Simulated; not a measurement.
# InCu: from a guess to a relaxed structure, part 2 of 3

The task: take a trial cell of InCu to zero force and stress.

DFT PBE, scalar-relativistic, plane waves, PAW. The steps go on from the part before.

## Step 3: Rough relaxation on the coarse mesh

File input.yaml:

```yaml
crystal:
  lattice:
    - [0.0, 2.49310266, 2.49310266]
    - [2.49310266, 0.0, 2.49310266]
    - [2.49310266, 2.49310266, 0.0]
  atoms:
    - { symbol: In, position: [0.5, 0.5, 0.5] }
    - { symbol: Cu, position: [0.0, 0.0, 0.0] }
basis:
  ecutwfc: 420
kpoints:
  mp_grid: { grid: [6, 6, 6] }
hamiltonian:
  xc: pbe
scf:
  occupations: { method: gaussian, width: 0.1 }
  lower_state_search: "off"
output:
  forces: true
  stress: true
  eigenvalues: true
relax:
  adjacent_minimum: "off"
  f_tol: 0.04
  max_steps: 70
  cell: { stress_tol: 0.4 }
```

Command:

```sh
$ dft run input.yaml --threads 1 --pin off --max-ram 2560MiB --backend cpu --events-out ev --progress --plain --runs-dir out
```

What it wrote:

```text
Warning: RAYON_NUM_THREADS=1 ignored (pool sized by the plan → 1); use --threads N
Engine: dft, aarch64-unknown-linux-gnu
Pseudopotentials: kind: paw
Pseudopotential: In, paw, valence charge 13, recommended cutoff 420 eV (normal), In.paw
Pseudopotential: Cu, paw, valence charge 19, recommended cutoff 420 eV (normal), Cu.paw
Functional definition: PBE
  parameter kappa = 0.804
  parameter beta = 0.06672455060314922
  exchange = pbe_x(kappa = kappa, mu = beta*pi^2/3)
  correlation = pbe_c(beta = beta)
Crystal: 2 atoms, lattice volume = 30.992 Å³
Basis set: ecut = 420 eV, 609 PW (Γ), exchange–correlation on 48×48×48 points (8 copies of the dense FFT grid, shifted against one another)
Bands: 20, of which v1, the nominal top of the filled ones, is band 16 counted from 1 (15 counted from 0)
Symmetry: 48 space group operations
Space group: Fm-3m (ITA 225), of the structure as read, at distance tolerance 3.1e-5 Å
k-points: 16 of 216
Non-local potential: In, projectors of the file, l = 0: 2, l = 1: 2, l = 2: 2, l = 3: 2
Non-local potential: Cu, projectors of the file, l = 0: 3, l = 1: 2, l = 2: 3, l = 3: 1
PAW form: soft (Blöchl's): semilocal exchange-correlation on the pseudo side does not see the compensation charge
PAW one-centre angular grid: In, 590 points (default); XC on 64 Gauss nodes
PAW one-centre angular grid: Cu, 590 points (default); XC on 64 Gauss nodes
Initial density: superposition of atomic densities (neutral atoms: chi_scale 0, normalization atom), corrected by the library's trained network
Initial wavefunctions: pseudopotential atomic-orbital guess
Functional: x = pbe(κ = 0.804, μ = 0.2195149727645171), c = pbe(β = 0.06672455060314922)
SCF iter   1: F=—  HF=-12221.742150 eV  |F-HF|=—  |Δ(HF+E_count)|=         —  Δρ=2.35e-3  dr2=1.01e-3  ethr=1.77e-3  ⟨swp⟩=4.9  Hψ=1275  notcnv=0
preconditioner: auto → none  [insulator: Δε(μ)=0.328 eV  Ē_g=14.381 eV  σ=0.100 eV  W_gap=0.92  n_scr=14 (ndim 8)  ℏωp=32.7 eV  f_vac=0.000  D(μ)=0.77/eV (n_scr^D=0)  ε∞_Penn≈6.2]
SCF iter   2: F=—  HF=-12221.741869 eV  |F-HF|=—  |Δ(HF+E_count)|=   2.81e-4  Δρ=9.21e-4  dr2=1.15e-4  ethr=3.14e-6  ⟨swp⟩=2.0  Hψ=638  notcnv=0
SCF iter   3: F=—  HF=-12221.741890 eV  |F-HF|=—  |Δ(HF+E_count)|=   2.18e-5  Δρ=4.76e-4  dr2=2.43e-5  ethr=3.60e-7  ⟨swp⟩=2.0  Hψ=381  notcnv=0
SCF iter   4: F=—  HF=-12221.741899 eV  |F-HF|=—  |Δ(HF+E_count)|=   8.82e-6  Δρ=1.73e-4  dr2=5.15e-6  ethr=7.58e-8  ⟨swp⟩=2.4  Hψ=531  notcnv=0
iter 5 did not close the SCF: its close was put off for the readings that it lacked (scf_convergence_deferred on its scf_iter line)
SCF iter   5: F=-12221.741897 eV  HF=-12221.741897 eV  |F-HF|=3.07e-8  |Δ(HF+E_count)|=   2.22e-6  Δρ=1.61e-5  dr2=5.40e-8  ethr=1.61e-8  ⟨swp⟩=2.0  Hψ=505  notcnv=0
SCF iter   6: F=-12221.741897 eV  HF=-12221.741897 eV  |F-HF|=1.31e-10  |Δ(HF+E_count)|=   9.89e-9  Δρ=1.43e-6  dr2=2.50e-10  ethr=1.69e-10  ⟨swp⟩=3.1  Hψ=1066  notcnv=0
SCF 1 converged in 6 iterations: F = -12221.741897 eV  dr2 = 2.50e-10
relax step   1: F+E_penalty+E_count = -12221.74189696 eV  Δ(F+E_penalty+E_count) = +0.000e0 eV  max|allowed force component| = 3.701e-29 eV/Å  Δτ_max = 0.0000 Å  P = +33.048 GPa  Ω = 30.992 Å³  (6 SCF iters, dr2 threshold 1.00e-7 eV, accepted)
Crystal: 2 atoms, lattice volume = 35.749 Å³
Basis set: ecut = 420 eV, 725 PW (Γ), exchange–correlation on 48×48×48 points (8 copies of the dense FFT grid, shifted against one another)
Initial density: handed on by an earlier stage of this run
Initial wavefunctions: those handed on with the density
iter 1 solved again at ethr=9.47e-4 eV; its pass at ethr=3.10e-3 eV (dr2=3.03e-1 eV) is discarded
SCF iter   1: F=—  HF=-12222.414028 eV  |F-HF|=—  |Δ(HF+E_count)|=         —  Δρ=3.34e-2  dr2=3.02e-1  ethr=9.47e-4  ⟨swp⟩=1.0  Hψ=2003  notcnv=0
preconditioner: auto → none  [insulator: Δε(μ)=0.537 eV  Ē_g=13.607 eV  σ=0.100 eV  W_gap=0.90  n_scr=14 (ndim 8)  ℏωp=30.4 eV  f_vac=0.000  D(μ)=0.75/eV (n_scr^D=0)  ε∞_Penn≈6.0]
SCF iter   2: F=—  HF=-12222.360668 eV  |F-HF|=—  |Δ(HF+E_count)|=   5.34e-2  Δρ=7.37e-3  dr2=6.13e-3  ethr=9.44e-4  ⟨swp⟩=2.0  Hψ=477  notcnv=0
SCF iter   3: F=—  HF=-12222.355723 eV  |F-HF|=—  |Δ(HF+E_count)|=   4.95e-3  Δρ=2.52e-3  dr2=2.27e-3  ethr=1.91e-5  ⟨swp⟩=2.0  Hψ=711  notcnv=0  defer=2
SCF iter   4: F=—  HF=-12222.355290 eV  |F-HF|=—  |Δ(HF+E_count)|=   4.32e-4  Δρ=5.08e-4  dr2=6.20e-5  ethr=7.11e-6  ⟨swp⟩=2.0  Hψ=390  notcnv=0  defer=2
SCF iter   5: F=—  HF=-12222.355337 eV  |F-HF|=—  |Δ(HF+E_count)|=   4.68e-5  Δρ=2.69e-4  dr2=2.26e-5  ethr=1.94e-7  ⟨swp⟩=2.0  Hψ=569  notcnv=0  defer=2
SCF iter   6: F=—  HF=-12222.355332 eV  |F-HF|=—  |Δ(HF+E_count)|=   4.79e-6  Δρ=9.54e-5  dr2=2.87e-6  ethr=7.06e-8  ⟨swp⟩=2.1  Hψ=417  notcnv=0  defer=2
SCF iter   7: F=-12222.355332 eV  HF=-12222.355332 eV  |F-HF|=4.70e-8  |Δ(HF+E_count)|=   5.19e-7  Δρ=1.33e-5  dr2=3.63e-8  ethr=6.25e-10  ⟨swp⟩=4.5  Hψ=1395  notcnv=0
SCF 2 converged in 7 iterations: F = -12222.355332 eV  dr2 = 3.63e-8
relax step   2: F+E_penalty+E_count = -12222.35533177 eV  Δ(F+E_penalty+E_count) = -6.134e-1 eV  max|allowed force component| = 2.288e-29 eV/Å  Δτ_max = 0.0000 Å  P = +11.105 GPa  Ω = 35.749 Å³  energy of the carried Pulay correction = -3.063e-3 eV  (7 SCF iters, dr2 threshold 2.00e-7 eV, accepted)
Crystal: 2 atoms, lattice volume = 38.752 Å³
Basis set: ecut = 420 eV, 749 PW (Γ), exchange–correlation on 48×48×48 points (8 copies of the dense FFT grid, shifted against one another)
iter 1 solved again at ethr=3.23e-4 eV; its pass at ethr=3.10e-3 eV (dr2=1.03e-1 eV) is discarded
SCF iter   1: F=—  HF=-12222.502972 eV  |F-HF|=—  |Δ(HF+E_count)|=         —  Δρ=1.93e-2  dr2=1.08e-1  ethr=3.23e-4  ⟨swp⟩=1.0  Hψ=1749  notcnv=0
preconditioner: auto → none  [insulator: Δε(μ)=0.468 eV  Ē_g=13.059 eV  σ=0.100 eV  W_gap=0.89  n_scr=14 (ndim 8)  ℏωp=29.2 eV  f_vac=0.000  D(μ)=0.69/eV (n_scr^D=0)  ε∞_Penn≈6.0]
SCF iter   2: F=—  HF=-12222.485142 eV  |F-HF|=—  |Δ(HF+E_count)|=   1.78e-2  Δρ=3.18e-3  dr2=1.10e-3  ethr=3.23e-4  ⟨swp⟩=2.0  Hψ=478  notcnv=0
SCF iter   3: F=—  HF=-12222.483355 eV  |F-HF|=—  |Δ(HF+E_count)|=   1.79e-3  Δρ=1.60e-3  dr2=9.34e-4  ethr=3.45e-6  ⟨swp⟩=2.0  Hψ=702  notcnv=0
SCF iter   4: F=—  HF=-12222.483148 eV  |F-HF|=—  |Δ(HF+E_count)|=   2.07e-4  Δρ=5.11e-4  dr2=9.39e-5  ethr=2.92e-6  ⟨swp⟩=1.4  Hψ=328  notcnv=0
SCF iter   5: F=—  HF=-12222.483138 eV  |F-HF|=—  |Δ(HF+E_count)|=   9.57e-6  Δρ=6.11e-5  dr2=9.09e-7  ethr=2.93e-7  ⟨swp⟩=2.0  Hψ=402  notcnv=0
SCF iter   6: F=-12222.483138 eV  HF=-12222.483138 eV  |F-HF|=7.31e-8  |Δ(HF+E_count)|=   2.76e-7  Δρ=1.74e-5  dr2=1.07e-7  ethr=6.25e-10  ⟨swp⟩=6.4  Hψ=1486  notcnv=0
SCF 3 converged in 6 iterations: F = -12222.483138 eV  dr2 = 1.07e-7
relax step   3: F+E_penalty+E_count = -12222.48313818 eV  Δ(F+E_penalty+E_count) = -1.278e-1 eV  max|allowed force component| = 2.370e-29 eV/Å  Δτ_max = 0.0000 Å  P = +3.212 GPa  Ω = 38.752 Å³  energy of the carried Pulay correction = -4.783e-3 eV  (6 SCF iters, dr2 threshold 2.00e-7 eV, accepted)
Crystal: 2 atoms, lattice volume = 40.123 Å³
iter 1 solved again at ethr=6.21e-5 eV; its pass at ethr=3.10e-3 eV (dr2=1.99e-2 eV) is discarded
SCF iter   1: F=—  HF=-12222.501361 eV  |F-HF|=—  |Δ(HF+E_count)|=         —  Δρ=8.29e-3  dr2=2.07e-2  ethr=6.21e-5  ⟨swp⟩=1.0  Hψ=1662  notcnv=0
preconditioner: auto → none  [insulator: Δε(μ)=0.425 eV  Ē_g=12.813 eV  σ=0.100 eV  W_gap=0.90  n_scr=14 (ndim 8)  ℏωp=28.7 eV  f_vac=0.000  D(μ)=0.71/eV (n_scr^D=0)  ε∞_Penn≈6.0]
SCF iter   2: F=—  HF=-12222.498043 eV  |F-HF|=—  |Δ(HF+E_count)|=   3.32e-3  Δρ=9.26e-4  dr2=1.16e-4  ethr=6.21e-5  ⟨swp⟩=2.0  Hψ=403  notcnv=0
SCF iter   3: F=—  HF=-12222.497742 eV  |F-HF|=—  |Δ(HF+E_count)|=   3.01e-4  Δρ=7.15e-4  dr2=1.80e-4  ethr=3.64e-7  ⟨swp⟩=2.4  Hψ=647  notcnv=0
SCF iter   4: F=—  HF=-12222.497701 eV  |F-HF|=—  |Δ(HF+E_count)|=   4.15e-5  Δρ=8.88e-5  dr2=2.03e-6  ethr=3.64e-7  ⟨swp⟩=2.0  Hψ=392  notcnv=0
iter 5 did not close the SCF: its close was put off for the readings that it lacked (scf_convergence_deferred on its scf_iter line)
SCF iter   5: F=-12222.497701 eV  HF=-12222.497701 eV  |F-HF|=2.17e-8  |Δ(HF+E_count)|=   5.10e-7  Δρ=1.33e-5  dr2=3.91e-8  ethr=6.35e-9  ⟨swp⟩=2.0  Hψ=423  notcnv=0
SCF iter   6: F=-12222.497702 eV  HF=-12222.497702 eV  |F-HF|=2.27e-9  |Δ(HF+E_count)|=   4.42e-8  Δρ=2.92e-6  dr2=3.25e-9  ethr=1.22e-10  ⟨swp⟩=2.9  Hψ=1239  notcnv=0
SCF 4 converged in 6 iterations: F = -12222.497702 eV  dr2 = 3.25e-9
relax step   4: F+E_penalty+E_count = -12222.49770152 eV  Δ(F+E_penalty+E_count) = -1.456e-2 eV  max|allowed force component| = 1.703e-29 eV/Å  Δτ_max = 0.0000 Å  P = +0.431 GPa  Ω = 40.123 Å³  energy of the carried Pulay correction = -5.521e-3 eV  (6 SCF iters, dr2 threshold 2.00e-7 eV, accepted)
Crystal: 2 atoms, lattice volume = 40.355 Å³
iter 1 solved again at ethr=2.01e-6 eV; its pass at ethr=3.10e-3 eV (dr2=6.42e-4 eV) is discarded
SCF iter   1: F=—  HF=-12222.497980 eV  |F-HF|=—  |Δ(HF+E_count)|=         —  Δρ=1.36e-3  dr2=5.61e-4  ethr=2.01e-6  ⟨swp⟩=2.0  Hψ=1607  notcnv=0
preconditioner: auto → none  [insulator: Δε(μ)=0.409 eV  Ē_g=12.749 eV  σ=0.100 eV  W_gap=0.89  n_scr=14 (ndim 8)  ℏωp=28.6 eV  f_vac=0.000  D(μ)=0.70/eV (n_scr^D=0)  ε∞_Penn≈6.0]
SCF iter   2: F=—  HF=-12222.497886 eV  |F-HF|=—  |Δ(HF+E_count)|=   9.38e-5  Δρ=1.10e-4  dr2=5.16e-6  ethr=1.75e-6  ⟨swp⟩=2.0  Hψ=380  notcnv=0
SCF iter   3: F=—  HF=-12222.497889 eV  |F-HF|=—  |Δ(HF+E_count)|=   3.58e-6  Δρ=8.37e-5  dr2=2.50e-6  ethr=1.61e-8  ⟨swp⟩=2.2  Hψ=554  notcnv=0
iter 4 did not close the SCF: its close was put off for the readings that it lacked (scf_convergence_deferred on its scf_iter line)
SCF iter   4: F=-12222.497889 eV  HF=-12222.497889 eV  |F-HF|=5.67e-9  |Δ(HF+E_count)|=   5.48e-7  Δρ=1.03e-5  dr2=1.77e-8  ethr=7.81e-9  ⟨swp⟩=2.1  Hψ=389  notcnv=0
iter 5 did not close the SCF: its close was put off for the readings that it lacked (scf_convergence_deferred on its scf_iter line)
SCF iter   5: F=-12222.497889 eV  HF=-12222.497889 eV  |F-HF|=4.27e-9  |Δ(HF+E_count)|=   1.91e-8  Δρ=4.62e-6  dr2=5.06e-9  ethr=5.54e-11  ⟨swp⟩=2.4  Hψ=584  notcnv=0
SCF iter   6: F=-12222.497889 eV  HF=-12222.497889 eV  |F-HF|=1.38e-10  |Δ(HF+E_count)|=  4.58e-10  Δρ=1.05e-6  dr2=2.20e-10  ethr=1.58e-11  ⟨swp⟩=2.0  Hψ=970  notcnv=0
SCF 5 converged in 6 iterations: F = -12222.497889 eV  dr2 = 2.20e-10
relax step   5: F+E_penalty+E_count = -12222.49788877 eV  Δ(F+E_penalty+E_count) = -1.873e-4 eV  max|allowed force component| = 1.052e-28 eV/Å  Δτ_max = 0.0000 Å  P = -0.002 GPa  Ω = 40.355 Å³  energy of the carried Pulay correction = -5.642e-3 eV  (6 SCF iters, dr2 threshold 2.00e-7 eV, accepted)
Basis set: ecut = 420 eV, 749 PW (Γ), exchange–correlation on 54×54×54 points (8 copies of the dense FFT grid, shifted against one another)
Initial wavefunctions: pseudopotential atomic-orbital guess (no wavefunctions were taken with the density)
iter 1 solved again at ethr=2.77e-7 eV; its pass at ethr=3.10e-3 eV (dr2=8.86e-5 eV) is discarded
SCF iter   1: F=—  HF=-12222.492263 eV  |F-HF|=—  |Δ(HF+E_count)|=         —  Δρ=2.89e-3  dr2=9.44e-5  ethr=2.77e-7  ⟨swp⟩=3.2  Hψ=2123  notcnv=0
preconditioner: auto → none  [insulator: Δε(μ)=0.405 eV  Ē_g=12.745 eV  σ=0.100 eV  W_gap=0.89  n_scr=14 (ndim 8)  ℏωp=28.6 eV  f_vac=0.000  D(μ)=0.70/eV (n_scr^D=0)  ε∞_Penn≈6.0]
SCF iter   2: F=—  HF=-12222.505695 eV  |F-HF|=—  |Δ(HF+E_count)|=   1.34e-2  Δρ=1.74e-3  dr2=2.13e-4  ethr=2.77e-7  ⟨swp⟩=2.0  Hψ=574  notcnv=0
SCF iter   3: F=—  HF=-12222.509473 eV  |F-HF|=—  |Δ(HF+E_count)|=   3.78e-3  Δρ=4.94e-4  dr2=3.07e-6  ethr=2.77e-7  ⟨swp⟩=2.0  Hψ=426  notcnv=0
SCF iter   4: F=—  HF=-12222.509972 eV  |F-HF|=—  |Δ(HF+E_count)|=   4.98e-4  Δρ=3.61e-5  dr2=1.69e-7  ethr=9.60e-9  ⟨swp⟩=2.0  Hψ=574  notcnv=0
SCF iter   5: F=—  HF=-12222.509973 eV  |F-HF|=—  |Δ(HF+E_count)|=   1.72e-6  Δρ=7.25e-6  dr2=1.80e-9  ethr=5.29e-10  ⟨swp⟩=2.3  Hψ=422  notcnv=0
SCF iter   6: F=-12222.509974 eV  HF=-12222.509974 eV  |F-HF|=1.00e-10  |Δ(HF+E_count)|=   9.66e-8  Δρ=4.73e-7  dr2=5.65e-11  ethr=4.00e-12  ⟨swp⟩=4.1  Hψ=1063  notcnv=0
SCF 6 converged in 6 iterations: F = -12222.509974 eV  dr2 = 5.65e-11
relax step   6: F+E_penalty+E_count = -12222.50997359 eV  Δ(F+E_penalty+E_count) = -1.208e-2 eV  max|allowed force component| = 4.286e-29 eV/Å  Δτ_max = 0.0000 Å  P = +0.666 GPa  Ω = 40.355 Å³  stress off target by 6.66e-1 GPa  SCF on the basis re-selected at this cell (its energy is not comparable with the rows above)  (6 SCF iters)
basis re-selected at this cell: Δ(F+E_penalty+E_count) = -1.208e-2 eV, ΔP = +0.669 GPa vs the last step (what re-selecting the basis moved, of the pressure what is left beyond the Pulay correction that the steps carried, after the strain that the cell walked since its last selection, with what the two solves' SCF thresholds leave and, on support functions, any second-order correction that the steps lacked; it is no measure of the basis error at this ecutwfc). The dense FFT grid was sized anew with the basis: this SCF ran on 27×27×27 points, the steps before it on 24×24×24, so part of this shift can come from that change (see relax.cell in the input reference). This SCF's stress stands 6.66e-1 GPa from its target on what of the cell is left free (relax.cell.stress_tol is 4.00e-1 GPa) and its largest allowed force component is 4.29e-29 eV/Å (relax.f_tol is 4.00e-2 eV/Å): not within both, so this SCF does not close the relaxation
Crystal: 2 atoms, lattice volume = 40.714 Å³
Basis set: ecut = 420 eV, 821 PW (Γ), exchange–correlation on 54×54×54 points (8 copies of the dense FFT grid, shifted against one another)
iter 1 solved again at ethr=4.09e-6 eV; its pass at ethr=3.10e-3 eV (dr2=1.31e-3 eV) is discarded
SCF iter   1: F=—  HF=-12222.510959 eV  |F-HF|=—  |Δ(HF+E_count)|=         —  Δρ=2.13e-3  dr2=1.39e-3  ethr=4.09e-6  ⟨swp⟩=2.0  Hψ=1548  notcnv=0
preconditioner: auto → none  [insulator: Δε(μ)=0.403 eV  Ē_g=12.703 eV  σ=0.100 eV  W_gap=0.90  n_scr=14 (ndim 8)  ℏωp=28.5 eV  f_vac=0.000  D(μ)=0.71/eV (n_scr^D=0)  ε∞_Penn≈6.0]
SCF iter   2: F=—  HF=-12222.510738 eV  |F-HF|=—  |Δ(HF+E_count)|=   2.22e-4  Δρ=2.11e-4  dr2=8.13e-6  ethr=4.09e-6  ⟨swp⟩=2.0  Hψ=400  notcnv=0
SCF iter   3: F=—  HF=-12222.510712 eV  |F-HF|=—  |Δ(HF+E_count)|=   2.58e-5  Δρ=1.37e-4  dr2=7.74e-6  ethr=2.54e-8  ⟨swp⟩=2.0  Hψ=574  notcnv=0
SCF iter   4: F=—  HF=-12222.510711 eV  |F-HF|=—  |Δ(HF+E_count)|=   1.31e-6  Δρ=2.59e-5  dr2=2.35e-7  ethr=2.42e-8  ⟨swp⟩=2.0  Hψ=374  notcnv=0
iter 5 did not close the SCF: its close was put off for the readings that it lacked (scf_convergence_deferred on its scf_iter line)
SCF iter   5: F=-12222.510711 eV  HF=-12222.510711 eV  |F-HF|=2.53e-9  |Δ(HF+E_count)|=   7.58e-8  Δρ=3.36e-6  dr2=4.25e-9  ethr=7.33e-10  ⟨swp⟩=2.0  Hψ=412  notcnv=0
SCF iter   6: F=-12222.510711 eV  HF=-12222.510711 eV  |F-HF|=7.82e-11  |Δ(HF+E_count)|=  9.30e-10  Δρ=6.22e-7  dr2=1.18e-10  ethr=1.33e-11  ⟨swp⟩=1.4  Hψ=906  notcnv=0
SCF 7 converged in 6 iterations: F = -12222.510711 eV  dr2 = 1.18e-10
relax step   7: F+E_penalty+E_count = -12222.51071068 eV  Δ(F+E_penalty+E_count) = -7.371e-4 eV  max|allowed force component| = 7.889e-30 eV/Å  Δτ_max = 0.0000 Å  P = +0.126 GPa  Ω = 40.714 Å³  energy of the carried Pulay correction = -1.456e-4 eV  (6 SCF iters, dr2 threshold 2.00e-7 eV, accepted)
iter 1 solved again at ethr=5.14e-9 eV; its pass at ethr=3.10e-3 eV (dr2=1.65e-6 eV) is discarded
SCF iter   1: F=—  HF=-12222.510692 eV  |F-HF|=—  |Δ(HF+E_count)|=         —  Δρ=2.34e-4  dr2=4.87e-7  ethr=5.14e-9  ⟨swp⟩=3.9  Hψ=2355  notcnv=0
preconditioner: auto → none  [insulator: Δε(μ)=0.399 eV  Ē_g=12.692 eV  σ=0.100 eV  W_gap=0.90  n_scr=14 (ndim 8)  ℏωp=28.5 eV  f_vac=0.000  D(μ)=0.71/eV (n_scr^D=0)  ε∞_Penn≈6.0]
SCF iter   2: F=—  HF=-12222.510814 eV  |F-HF|=—  |Δ(HF+E_count)|=   1.22e-4  Δρ=1.17e-4  dr2=1.25e-7  ethr=1.52e-9  ⟨swp⟩=1.4  Hψ=340  notcnv=0
SCF iter   3: F=—  HF=-12222.510854 eV  |F-HF|=—  |Δ(HF+E_count)|=   4.06e-5  Δρ=9.55e-6  dr2=9.53e-9  ethr=3.92e-10  ⟨swp⟩=1.7  Hψ=366  notcnv=0
iter 4 did not close the SCF: its close was put off for the readings that it lacked (scf_convergence_deferred on its scf_iter line)
SCF iter   4: F=-12222.510854 eV  HF=-12222.510854 eV  |F-HF|=2.69e-9  |Δ(HF+E_count)|=   1.41e-7  Δρ=1.11e-6  dr2=6.56e-11  ethr=2.98e-11  ⟨swp⟩=2.6  Hψ=556  notcnv=0
iter 5 did not close the SCF: its close was put off for the readings that it lacked (scf_convergence_deferred on its scf_iter line)
SCF iter   5: F=-12222.510854 eV  HF=-12222.510854 eV  |F-HF|=7.28e-12  |Δ(HF+E_count)|=   2.71e-9  Δρ=1.38e-7  dr2=3.03e-12  ethr=1.00e-12  ⟨swp⟩=1.1  Hψ=335  notcnv=0
SCF iter   6: F=-12222.510854 eV  HF=-12222.510854 eV  |F-HF|=3.64e-12  |Δ(HF+E_count)|=  5.46e-12  Δρ=3.65e-8  dr2=1.94e-13  ethr=1.00e-12  ⟨swp⟩=1.9  Hψ=800  notcnv=0
SCF 8 converged in 6 iterations: F = -12222.510854 eV  dr2 = 1.94e-13
relax step   8: F+E_penalty+E_count = -12222.51085438 eV  Δ(F+E_penalty+E_count) = -1.437e-4 eV  max|allowed force component| = 2.136e-29 eV/Å  Δτ_max = 0.0000 Å  P = +0.119 GPa  Ω = 40.714 Å³  stress off target by 1.19e-1 GPa  SCF on the basis re-selected at this cell (its energy is not comparable with the rows above)  (6 SCF iters)
basis re-selected at this cell: Δ(F+E_penalty+E_count) = -1.437e-4 eV, ΔP = -0.007 GPa vs the last step (what re-selecting the basis moved, of the pressure what is left beyond the Pulay correction that the steps carried, after the strain that the cell walked since its last selection, with what the two solves' SCF thresholds leave and, on support functions, any second-order correction that the steps lacked; it is no measure of the basis error at this ecutwfc). This SCF's stress stands 1.19e-1 GPa from its target on what of the cell is left free (relax.cell.stress_tol is 4.00e-1 GPa) and its largest allowed force component is 2.14e-29 eV/Å (relax.f_tol is 4.00e-2 eV/Å): within both
SCF converged after 6 iterations
Free energy (F): -12222.510854 eV
Harris-Foulkes:  -12222.510854 eV  (|F-HF|=3.64e-12)
Internal energy: -12222.507304 eV  (E = F + TS)
E sigma→0 (E₀):  -12222.509079 eV
Entropy (-TS):   -0.003551 eV (-1.775 meV/atom)
Fermi energy:    10.945998 eV
--- Per-component energies (eV) ---
  E_band       = -478.820340
  E_kinetic    = 541.917454
  E_local      = -6166.304548  (includes V_loc(G=0)·N_el)
  E_nonlocal   = 759.703144
  E_hartree    = 2679.447852
  E_xc         = -304.097481
  E_vxc        = -213.694226  (∫ρ·V_xc dr)
  E_paw        = -5819.700751  (= ΣΔE_a)
  E_vpaw       = -759.338177  (= ΣTr[D̂ρ^β])
  E_aug_tail   = 0.000291  (compensation charges beyond the density's cutoff)
  E_ewald      = -3913.473266
  E_smearing   = -0.003551  (= −TS)
  E_closure    = 0.000000  (closes the sum)
  Σ components = -12222.510854   (vs F -12222.510854, Δ=0.00e0)
--- Forces (eV/Å), atoms counted from 1 ---
  atom   1  In     0.00000000    -0.00000000     0.00000000
  atom   2  Cu    -0.00000000     0.00000000     0.00000000
  max |Σ_I F_I| component: 4.14e-29 eV/Å
--- Stress (GPa, compression-positive) ---
        0.119114       0.000000       0.000000
        0.000000       0.119114       0.000000
        0.000000       0.000000       0.119114
  P = ⅓ Tr σ = 0.1191 GPa (1.191 kbar)
--- Band table (eV; the first three rows and the last of 16) ---
  k-point 0: bands = ["-101.5444", "-58.9277", "-58.9277", "-58.9277", "-3.3474", "-3.3474", "-3.3100", "-3.3100", "-3.3100", "2.0599", "8.2481", "8.2481", "8.2481", "8.3358", "8.3358", "16.0034", "16.0034", "16.0034", "20.3091", "20.4056"]
  k-point 1: bands = ["-101.5444", "-58.9278", "-58.9277", "-58.9277", "-3.3468", "-3.3468", "-3.3082", "-3.2890", "-3.2890", "2.5034", "8.1793", "8.2081", "8.2081", "8.3018", "8.3018", "13.2922", "16.0227", "16.0227", "19.2840", "20.6378"]
  k-point 2: bands = ["-101.5444", "-58.9280", "-58.9278", "-58.9278", "-3.3526", "-3.3526", "-3.3068", "-3.2392", "-3.2392", "3.8247", "7.8332", "8.0106", "8.0106", "8.3582", "8.3582", "9.8800", "16.2848", "16.2848", "18.6529", "18.6529"]
  k-point 15: bands = ["-101.5444", "-58.9279", "-58.9279", "-58.9279", "-3.4170", "-3.3268", "-3.3050", "-3.2295", "-3.1797", "6.1044", "7.9844", "8.0045", "8.0967", "8.4704", "9.2452", "9.5985", "10.2679", "10.8246", "17.1817", "19.2803"]
--- Relaxed structure (6 steps of the walk, 6 accepted, 2 SCFs on fresh bases) ---
  F+E_penalty+E_count = -12222.51085438 eV   max|allowed force component| = 2.136e-29 eV/Å   (the final SCF, on the basis selected at the relaxed cell)
  cell:  # Å, volume = 40.7140 Å³
    - [-1.401227363632313e-34, 2.7304734162443403, 2.7304734162443403]
    - [2.7304734162443403, -1.84707235646605e-33, 2.7304734162443403]
    - [2.7304734162443403, 2.7304734162443403, 7.018874975313674e-33]
  atoms:
    - { symbol: In, position: [0.5, 0.5, 0.5] }
    - { symbol: Cu, position: [6.437527207137081e-36, -6.035181756809781e-36, -6.437527207139275e-36] }
```

It took 6.9 s on 1 thread of Arm Neoverse V2, shared host; peak memory 0.3 GiB.

The steps of the relaxation:

```csv
step,energy from step 1 (eV/cell),largest force component (eV/Å),pressure (GPa),volume (Å³)
1,0.0000,0.0000,33.05,30.99
2,-0.6134,0.0000,11.10,35.75
3,-0.7412,0.0000,3.21,38.75
4,-0.7558,0.0000,0.43,40.12
5,-0.7560,0.0000,0.00,40.35
6,-0.7681,0.0000,0.67,40.35
7,-0.7688,0.0000,0.13,40.71
8,-0.7690,0.0000,0.12,40.71
```

Step 1 is the start. Steps 6, 8 each repeat the geometry before them on a plane-wave basis chosen anew, so the energy can jump there without any move.

Lengths and angles in the start's conventional setting:

|  | before | after | change |
| --- | --- | --- | --- |
| a (Å) | 4.986 | 5.461 | +9.5 % |
| b (Å) | 4.986 | 5.461 | +9.5 % |
| c (Å) | 4.986 | 5.461 | +9.5 % |
| volume (Å³/atom) | 15.50 | 20.36 | +31.4 % |
| shortest distance (Å) | 2.493 | 2.730 | +9.5 % |
| space group (0.01 Å) | Fm-3m | Fm-3m | same |

Forces and stress were held to the start's 48 operations: a distortion of lower symmetry was not tested.

[end of part 2 of 3]
